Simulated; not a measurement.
# PaF3 (BiF3 type): from the first guess to the electronic structure, part 2 of 3

Task: find the zero-pressure cell of PaF3 (BiF3 type) and describe its electrons. This structure was made by substitution into a known type, so it needn't be the compound's stable form.

DFT PBEsol, scalar-relativistic, plane waves, PAW. Earlier steps stand in the parts before.

## 4. Next volume: 11.941 Å³/atom

Contents of input.yaml:

```yaml
crystal:
  lattice:
    - [0.0, 2.8797662817, 2.8797662817]
    - [2.8797662817, 0.0, 2.8797662817]
    - [2.8797662817, 2.8797662817, 0.0]
  atoms:
    - { symbol: Pa, position: [0.0, 0.0, 0.0], spin: 1.74 }
    - { symbol: F, position: [0.5, 0.5, 0.5] }
    - { symbol: F, position: [0.25, 0.25, 0.25] }
    - { symbol: F, position: [0.75, 0.75, 0.75] }
basis:
  ecutwfc: 420
  ecutrho_ratio: 4
kpoints:
  mp_grid: { grid: [10, 10, 10] }
hamiltonian:
  xc: pbesol
scf:
  occupations: { method: gaussian, width: 0.05 }
output:
  forces: true
  stress: true
  eigenvalues: true
  populations: true
magnetization:
  spin_polarized: true
```

The log of the run:

```text
Warning: RAYON_NUM_THREADS=4 ignored (pool sized by the plan → 4); use --threads N
Pa: projections on atomic orbitals take those of the free atom [Xe 4f14 5d10] 5f2 6s2 6p6 6d1 7s2, of charge +0.00 (hamiltonian.pseudopotentials.projection_atoms); the dataset's partial waves leave at most 6.5e-5 of an orbital's norm unspanned inside its sphere
band count auto-derived: 27 (N_el = 34.0; filled up to band 17; 22 by the electrons, moments and atoms)
Engine: dft, x86_64-unknown-linux-gnu
Pseudopotentials: kind: paw
Pseudopotential: Pa, paw, valence charge 13, recommended cutoff 420 eV (normal), Pa.paw
Pseudopotential: F, paw, valence charge 7, recommended cutoff 420 eV (normal), F.paw
Functional definition: PBEsol
  exchange = pbesol_x
  correlation = pbesol_c
Crystal: 4 atoms, lattice volume = 47.764 Å³
Basis set: ecut = 420 eV, 941 PW (Γ), exchange–correlation on 60×60×60 points (8 copies of the dense FFT grid, shifted against one another)
Bands: 27, of which v1, the nominal top of the filled ones, is band 17 counted from 1 (16 counted from 0)
Symmetry: 48 space group operations
Space group: Fm-3m (ITA 225), of the structure as read, at distance tolerance 3.6e-5 Å
Magnetic group: BNS 225.116 (UNI 1618), of the structure as read, at distance tolerance 3.6e-5 Å
k-points: 47 of 1000
Non-local potential: Pa, projectors of the file, l = 0: 3, l = 1: 2, l = 2: 2, l = 3: 3
Non-local potential: F, projectors of the file, l = 0: 2, l = 1: 2, l = 2: 1
PAW form: soft (Blöchl's): semilocal exchange-correlation on the pseudo side does not see the compensation charge
PAW frozen core: Pa, regenerated for the run's functional, and the local potential with it (the file was generated under x = pbe(κ = 0.804, μ = 0.2195149727645171), c = pbe(β = 0.06672455060314922))
PAW frozen core: F, regenerated for the run's functional, and the local potential with it (the file was generated under x = pbe(κ = 0.804, μ = 0.2195149727645171), c = pbe(β = 0.06672455060314922))
PAW one-centre angular grid: Pa, 590 points (default); XC on 64 Gauss nodes
PAW one-centre angular grid: F, 110 points (default); XC on 64 Gauss nodes
Initial density: superposition of atomic densities (chi_scale 0.1, normalization cell, long waves kept (reshape's long-wave potential 0.00 eV rms))
Starting moments: Σ|m| = 1.74 μB on 1 of 4 sites
Initial wavefunctions: pseudopotential atomic-orbital guess
Functional: x = pbesol(κ = 0.804, μ = 0.12345679012345678), c = pbesol(β = 0.046)
SCF iter   1: F=—  HF=-15872.827377 eV  |F-HF|=—  |Δ(HF+E_count)|=         —  Δρ=8.51e-2 (↑8.51e-2 ↓6.83e-2)  dr2=1.11e1  dr2_m=1.02e-1  M=1.871 μB ∫|m|=1.981 μB  β_m=0.30  ethr=3.10e-3  ⟨swp⟩=6.0  Hψ=9853  notcnv=0
Mixer restart at iter 1: flushing history
preconditioner: auto → Kerker (q_TF=auto, 2.578 Å⁻¹)  [metal: Δε(μ)=0.003 eV  Ē_g=14.152 eV  σ=0.050 eV  W_gap=0.03  n_scr=14 (ndim 8)  ℏωp=30.4 eV  f_vac=0.000  D(μ)=7.23/eV (n_scr^D=112)]
spin=Collinear: Kerker preconditioning applied to the charge; magnetization (m = ρ↑ − ρ↓) channel mixes plain (no charge-response kernel on spin).
SCF iter   2: F=—  HF=-15871.995605 eV  |F-HF|=—  |Δ(HF+E_count)|=   8.32e-1  Δρ=4.92e-2 (↑4.92e-2 ↓2.65e-2)  dr2=3.96e0  dr2_m=9.97e-2  M=1.994 μB ∫|m|=2.080 μB  β_m=0.46  ethr=3.10e-3  ⟨swp⟩=2.3  Hψ=5349  notcnv=0  defer=279
SCF iter   3: F=—  HF=-15872.518314 eV  |F-HF|=—  |Δ(HF+E_count)|=   5.23e-1  Δρ=2.69e-2 (↑2.69e-2 ↓1.29e-2)  dr2=1.29e0  dr2_m=3.15e-2  M=2.000 μB ∫|m|=2.082 μB  β_m=0.73  ethr=3.10e-3  ⟨swp⟩=2.3  Hψ=5099  notcnv=0  defer=282
SCF iter   4: F=—  HF=-15872.317947 eV  |F-HF|=—  |Δ(HF+E_count)|=   2.00e-1  Δρ=1.27e-2 (↑1.27e-2 ↓7.83e-3)  dr2=7.54e-2  dr2_m=1.73e-2  M=2.000 μB ∫|m|=2.039 μB  β_m=0.78  ethr=3.10e-3  ⟨swp⟩=3.6  Hψ=5939  notcnv=0  defer=252
SCF iter   5: F=—  HF=-15872.503074 eV  |F-HF|=—  |Δ(HF+E_count)|=   1.85e-1  Δρ=5.00e-3 (↑5.00e-3 ↓4.19e-3)  dr2=2.76e-2  dr2_m=9.05e-4  M=2.000 μB ∫|m|=2.044 μB  β_m=0.81  ethr=2.22e-4  ⟨swp⟩=2.4  Hψ=5444  notcnv=0  defer=226
SCF iter   6: F=—  HF=-15872.518223 eV  |F-HF|=—  |Δ(HF+E_count)|=   1.51e-2  Δρ=1.35e-3 (↑1.35e-3 ↓1.23e-3)  dr2=3.02e-3  dr2_m=2.38e-4  M=2.000 μB ∫|m|=2.046 μB  β_m=0.83  ethr=8.12e-5  ⟨swp⟩=2.5  Hψ=5069  notcnv=0  defer=226
SCF iter   7: F=—  HF=-15872.518204 eV  |F-HF|=—  |Δ(HF+E_count)|=   1.85e-5  Δρ=3.26e-4 (↑2.75e-4 ↓3.26e-4)  dr2=1.85e-4  dr2_m=6.44e-6  M=2.000 μB ∫|m|=2.045 μB  β_m=0.92  ethr=8.87e-6  ⟨swp⟩=2.0  Hψ=4627  notcnv=0  defer=226
SCF iter   8: F=—  HF=-15872.518201 eV  |F-HF|=—  |Δ(HF+E_count)|=   2.95e-6  Δρ=9.26e-5 (↑9.26e-5 ↓7.49e-5)  dr2=1.53e-5  dr2_m=2.51e-7  M=2.000 μB ∫|m|=2.045 μB  β_m=0.96  ethr=5.44e-7  ⟨swp⟩=2.1  Hψ=3041  notcnv=0  defer=226
SCF iter   9: F=—  HF=-15872.518228 eV  |F-HF|=—  |Δ(HF+E_count)|=   2.62e-5  Δρ=1.64e-5 (↑1.63e-5 ↓1.64e-5)  dr2=4.66e-7  dr2_m=1.45e-8  M=2.000 μB ∫|m|=2.045 μB  β_m=0.98  ethr=4.51e-8  ⟨swp⟩=2.0  Hψ=3782  notcnv=0  defer=226
SCF iter  10: F=—  HF=-15872.518228 eV  |F-HF|=—  |Δ(HF+E_count)|=   1.25e-8  Δρ=3.40e-6 (↑3.40e-6 ↓2.38e-6)  dr2=9.89e-9  dr2_m=5.80e-10  M=2.000 μB ∫|m|=2.045 μB  β_m=0.99  ethr=1.37e-9  ⟨swp⟩=3.0  Hψ=4123  notcnv=0  defer=226
SCF iter  11: F=-15872.518228 eV  HF=-15872.518228 eV  |F-HF|=6.91e-11  |Δ(HF+E_count)|=   1.01e-8  Δρ=1.04e-6 (↑1.04e-6 ↓5.35e-7)  dr2=6.02e-10  dr2_m=8.64e-11  M=2.000 μB ∫|m|=2.045 μB  ethr=2.91e-11  ⟨swp⟩=7.7  Hψ=10548  notcnv=0
SCF 1 converged in 11 iterations: F = -15872.518228 eV  dr2 = 6.02e-10
SCF converged after 11 iterations
Magnetization: 2.0000 μB (18.0000 up, 16.0000 down)
Absolute magnetization: 2.0449 μB (∫|ρ↑−ρ↓|, with the PAW one-centre terms)
Spin contamination: 0.0014 ħ² per cell (⟨S²⟩ above its minimum at these occupations)
Per-site moments (μB) at R_I (Å): [(1.5775293888758526, 1.028754687227047), (-0.007325168850230022, 1.0287546872270468), (0.01677937723128822, 1.0287546872270472), (0.01677937723128808, 1.0287546872270468)]
Free energy (F): -15872.518228 eV
Harris-Foulkes:  -15872.518228 eV  (|F-HF|=6.91e-11)
Internal energy: -15872.508766 eV  (E = F + TS)
E sigma→0 (E₀):  -15872.513497 eV
Entropy (-TS):   -0.009461 eV (-2.365 meV/atom)
Fermi energy:    16.539523 eV
--- Per-component energies (eV) ---
  E_band       = 38.135068
  E_kinetic    = 866.268719
  E_local      = -1695.223428  (includes V_loc(G=0)·N_el)
  E_nonlocal   = 439.813200
  E_hartree    = 611.533744
  E_xc         = -462.911464
  E_vxc        = -474.453283  (∫ρ·V_xc dr)
  E_paw        = -12878.342859  (= ΣΔE_a)
  E_vpaw       = -321.344062  (= ΣTr[D̂ρ^β])
  E_aug_tail   = 0.006130  (compensation charges beyond the density's cutoff)
  E_ewald      = -2753.937899
  E_core_change = 0.285090  (= ΣΔE_core)
  E_smearing   = -0.009461  (= −TS)
  E_closure    = -0.000000  (closes the sum)
  Σ components = -15872.518228   (vs F -15872.518228, Δ=0.00e0)
--- Forces (eV/Å), atoms counted from 1 ---
  atom   1  Pa    -0.00000000    -0.00000000     0.00000000
  atom   2  F      0.00000000    -0.00000000    -0.00000000
  atom   3  F     -0.00000000     0.00000000    -0.00000000
  atom   4  F      0.00000000    -0.00000000    -0.00000000
  max |Σ_I F_I| component: 1.39e-17 eV/Å
--- Stress (GPa, compression-positive) ---
        0.000852       0.000000       0.000000
       -0.000000       0.000852       0.000000
       -0.000000      -0.000000       0.000852
  P = ⅓ Tr σ = 0.0009 GPa (0.009 kbar)
--- Band table (eV; the first three rows and the last of 94) ---
  k-point 0 ↑: bands = ["-26.7976", "-11.5133", "-10.8915", "-8.9708", "-3.5022", "-3.5022", "-3.5022", "5.7813", "5.7813", "5.7813", "7.1796", "7.1796", "7.1796", "9.8339", "9.8339", "9.8339", "16.6663", "16.6663", "16.6663", "16.9211", "16.9211", "17.2758", "17.2774", "17.2774", "17.2774", "17.5636", "20.6026"]
  k-point 1 ↑: bands = ["-26.7913", "-11.5334", "-10.9099", "-8.9914", "-3.5197", "-3.5197", "-3.4814", "5.8218", "5.8218", "5.8692", "7.1803", "7.1803", "7.3478", "9.6079", "9.8068", "9.8068", "16.5372", "16.5372", "16.6690", "17.0577", "17.0577", "17.2276", "17.2731", "17.4173", "17.4173", "17.9185", "20.4604"]
  k-point 2 ↑: bands = ["-26.7748", "-11.5772", "-10.9677", "-9.0486", "-3.5648", "-3.5648", "-3.4107", "5.8992", "5.8992", "6.1695", "7.2252", "7.2252", "7.5504", "9.2574", "9.7279", "9.7279", "16.4030", "16.4030", "16.6761", "17.0808", "17.0917", "17.0917", "17.2788", "17.9083", "17.9083", "18.7417", "20.2056"]
  k-point 46 ↓: bands = ["-25.6927", "-11.4811", "-11.3169", "-9.3728", "-3.0560", "-2.8089", "-2.4642", "5.6211", "7.3100", "7.4296", "7.4954", "7.6224", "7.6877", "9.3446", "9.5007", "9.7241", "17.2745", "17.3484", "17.4817", "17.6999", "17.7658", "17.9171", "18.1354", "18.5251", "19.0850", "19.8581", "20.1244"]
--- Löwdin populations: 4 sites ---
  site symbol       q [e]    m [muB]
     0     Pa     11.9648     2.0168
     1      F      7.4282    -0.0125
     2      F      7.2664    -0.0055
     3      F      7.2664    -0.0055
  spilling = 0.002184 (of n_electrons = 34.000000)
```

It took 14 s on 4 threads of an x86-64 CPU, shared host; peak memory 0.49 GiB.

Result: volume 11.941 Å³/atom, pressure 0.00 GPa, metallic, moments in the atoms' spheres Pa 1.58 μB.

## 5. Pressure against volume so far

```csv
step,level,mesh,relaxed,volume (Å³/atom),pressure (GPa)
2,PBEsol,10×10×10,nothing,12.177,-2.73
3,PBEsol,10×10×10,nothing,11.956,-0.18
4,PBEsol,10×10×10,nothing,11.941,0.00
```

How the cell compares, before and after:

| cell as typed | before | after | change |
| --- | --- | --- | --- |
| a (Å) | 4.099 | 4.073 | -0.7 % |
| b (Å) | 4.099 | 4.073 | -0.7 % |
| c (Å) | 4.099 | 4.073 | -0.7 % |
| volume (Å³/atom) | 12.177 | 11.941 | -1.9 % |
| shortest distance (Å) | 2.510 | 2.494 | -0.7 % |
| space group | Fm-3m | Fm-3m | same |

(Part 2 of 3 ends here.)
